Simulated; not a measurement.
## Molecular dynamics of AlSi8Cl3O16

The input (input.yaml):

```yaml
accuracy: low
crystal:
  lattice:
    - [5.878037, 0.0, 0.0]
    - [0.0, 5.3204, 0.0]
    - [0.0, 0.0, 15.748866]
  atoms:
    - { symbol: Si, position: [0.0, 0.0, 0.0634966] }
    - { symbol: Si, position: [0.5, 0.25, 0.0634966] }
    - { symbol: O, position: [-0.00775643, 0.00185659, 0.17603455] }
    - { symbol: O, position: [0.1921, 0.25, 0.0634966] }
    - { symbol: O, position: [0.50435651, 0.001197, 0.13596858] }
    - { symbol: O, position: [0.8079, 0.25, 0.0634966] }
    - { symbol: Si, position: [0.49415072, -0.00156458, 0.26086408] }
    - { symbol: Si, position: [0.00562937, 0.25042364, 0.2628311] }
    - { symbol: O, position: [0.42763944, -0.01643386, 0.37560703] }
    - { symbol: O, position: [0.69247887, 0.2497058, 0.26552792] }
    - { symbol: O, position: [0.01366953, -0.010849, 0.32548882] }
    - { symbol: O, position: [0.30783323, 0.25376382, 0.25047456] }
    - { symbol: Si, position: [0.0, 0.5, 0.0634966] }
    - { symbol: Si, position: [0.5, 0.75, 0.0634966] }
    - { symbol: O, position: [-0.00931929, 0.49820909, 0.17815577] }
    - { symbol: O, position: [0.1921, 0.75, 0.0634966] }
    - { symbol: O, position: [0.50308083, 0.49961178, 0.12760269] }
    - { symbol: O, position: [0.8079, 0.75, 0.0634966] }
    - { symbol: Si, position: [0.49744552, 0.4976327, 0.28210036] }
    - { symbol: Si, position: [-0.0064261, 0.75351387, 0.25214457] }
    - { symbol: O, position: [0.45596104, 0.50448442, 0.38301397] }
    - { symbol: O, position: [0.68842872, 0.74765122, 0.2592077] }
    - { symbol: O, position: [0.01259972, 0.51723941, 0.32952544] }
    - { symbol: O, position: [0.3061004, 0.74554499, 0.24844754] }
    - { symbol: Al, position: [0.21857049, 0.68995382, 0.40865229] }
    - { symbol: Cl, position: [0.10579001, 0.42877321, 0.52566822] }
    - { symbol: Cl, position: [0.63907243, 1.0005233, 0.45044861] }
    - { symbol: Cl, position: [0.10742291, 0.92561249, 0.5255337] }
basis:
  ecutwfc: 420.0
kpoints:
  mp_grid: { grid: [2, 2, 1] }
hamiltonian:
  xc: pbe
  pseudopotentials: { kind: paw, paw: { folder: soft_1 } }
scf:
  occupations: { method: fermi_dirac, width: 0.05 }
  lower_state_search: "off"
md:
  timestep: 1
  n_steps: 250
  ensemble: nvt_langevin
  temperature: 900.0
  initial_velocities: maxwell_boltzmann
  seed: 507726
  friction: 0.05
  constraints: [{ sites: [0, 1, 3, 5, 12, 13, 15, 17] }]
```

Command:

```bash
$ dft run input.yaml --threads 2 --pin off --max-ram 5120MiB --backend cpu --events-out ev --progress --plain --runs-dir out
```

It starts from a relaxed structure.

Output, in part (step lines):

```
md step     0: t =     0.00 fs  T =   900.0 K  F+E_penalty+E_count = -17955.51745452 eV  E_kin = 2.326680 eV  (17 SCF iters)
md step     1: t =     1.00 fs  T =   941.3 K  F+E_penalty+E_count = -17955.49570306 eV  E_kin = 2.433349 eV  (11 SCF iters)
md step     2: t =     2.00 fs  T =   859.5 K  F+E_penalty+E_count = -17955.42967861 eV  E_kin = 2.222088 eV  (11 SCF iters)
md step     3: t =     3.00 fs  T =   865.3 K  F+E_penalty+E_count = -17955.32502832 eV  E_kin = 2.236951 eV  (11 SCF iters)
md step     4: t =     4.00 fs  T =   793.5 K  F+E_penalty+E_count = -17955.19270020 eV  E_kin = 2.051272 eV  (11 SCF iters)
md step     5: t =     5.00 fs  T =   779.3 K  F+E_penalty+E_count = -17955.04595976 eV  E_kin = 2.014737 eV  (9 SCF iters)
md step     6: t =     6.00 fs  T =   798.6 K  F+E_penalty+E_count = -17954.88065724 eV  E_kin = 2.064550 eV  (9 SCF iters)
md step     7: t =     7.00 fs  T =   751.5 K  F+E_penalty+E_count = -17954.69525077 eV  E_kin = 1.942798 eV  (7 SCF iters)
[... lines left out ...]
md step   250: t =   250.00 fs  T =  1352.1 K  F+E_penalty+E_count = -17953.10267145 eV  E_kin = 3.495354 eV  (12 SCF iters)
```

The steps, from the saved trajectory:

| time (fs) | T (K) | potential energy less start (eV) |
| --- | --- | --- |
| 0 | 900 | 0.000 |
| 8 | 767 | 1.015 |
| 16 | 615 | 1.729 |
| 24 | 991 | 1.667 |
| 32 | 909 | 2.322 |
| 40 | 950 | 2.422 |
| 48 | 992 | 2.433 |
| 56 | 687 | 2.675 |
| 64 | 785 | 2.076 |
| 72 | 923 | 1.696 |
| 80 | 507 | 2.078 |
| 88 | 667 | 1.805 |
| 96 | 714 | 1.494 |
| 104 | 683 | 1.380 |
| 112 | 782 | 1.744 |
| 120 | 628 | 2.288 |
| 128 | 892 | 1.558 |
| 136 | 948 | 1.712 |
| 144 | 1078 | 1.717 |
| 152 | 985 | 2.301 |
| 160 | 1066 | 2.084 |
| 168 | 811 | 2.576 |
| 176 | 955 | 1.682 |
| 184 | 531 | 2.100 |
| 192 | 608 | 2.474 |
| 200 | 863 | 1.848 |
| 208 | 824 | 2.019 |
| 216 | 792 | 2.390 |
| 224 | 943 | 2.925 |
| 232 | 952 | 2.494 |
| 240 | 886 | 2.671 |
| 248 | 1537 | 2.306 |

All steps were run. A run of 0.25 ps of so small a system gives no equilibrium averages. Limits of this set-up: coarse k mesh, thin slab, slab without dipole correction, no dispersion correction for a molecule that may bind weakly, a typed lattice constant that wasn't relaxed here, low accuracy level.

Mean squared displacements from the first frame to the last: Si 0.06 Å², O 0.07 Å², Al 0.26 Å², Cl 0.14 Å².

Last frame:

```xyz
28
Lattice="5.8780 0.0000 0.0000 0.0000 5.3204 0.0000 0.0000 0.0000 15.7489" Properties=species:S:1:pos:R:3
Si 0.000 0.000 1.000
Si 2.939 1.330 1.000
O -0.187 0.064 2.778
O 1.129 1.330 1.000
O 2.899 -0.092 2.183
O 4.749 1.330 1.000
Si 2.672 -0.110 4.212
Si -0.286 1.284 4.107
O 2.267 -0.277 5.973
O 3.775 1.262 4.180
O -0.180 -0.100 5.089
O 1.585 1.248 4.009
Si 0.000 2.660 1.000
Si 2.939 3.990 1.000
O -0.165 2.518 2.760
O 1.129 3.990 1.000
O 2.993 2.697 1.927
O 4.749 3.990 1.000
Si 2.516 2.622 4.617
Si -0.287 3.942 3.988
O 2.149 2.391 6.083
O 3.834 4.038 4.231
O -0.402 2.647 5.212
O 1.549 3.846 3.975
Al 0.774 3.674 6.465
Cl 0.297 2.147 8.396
Cl 3.501 4.964 7.219
Cl 0.367 4.836 8.373
```

Time of the run: 24 min on 2 threads of Arm Neoverse V1 (shared host), peak memory 1 GiB.
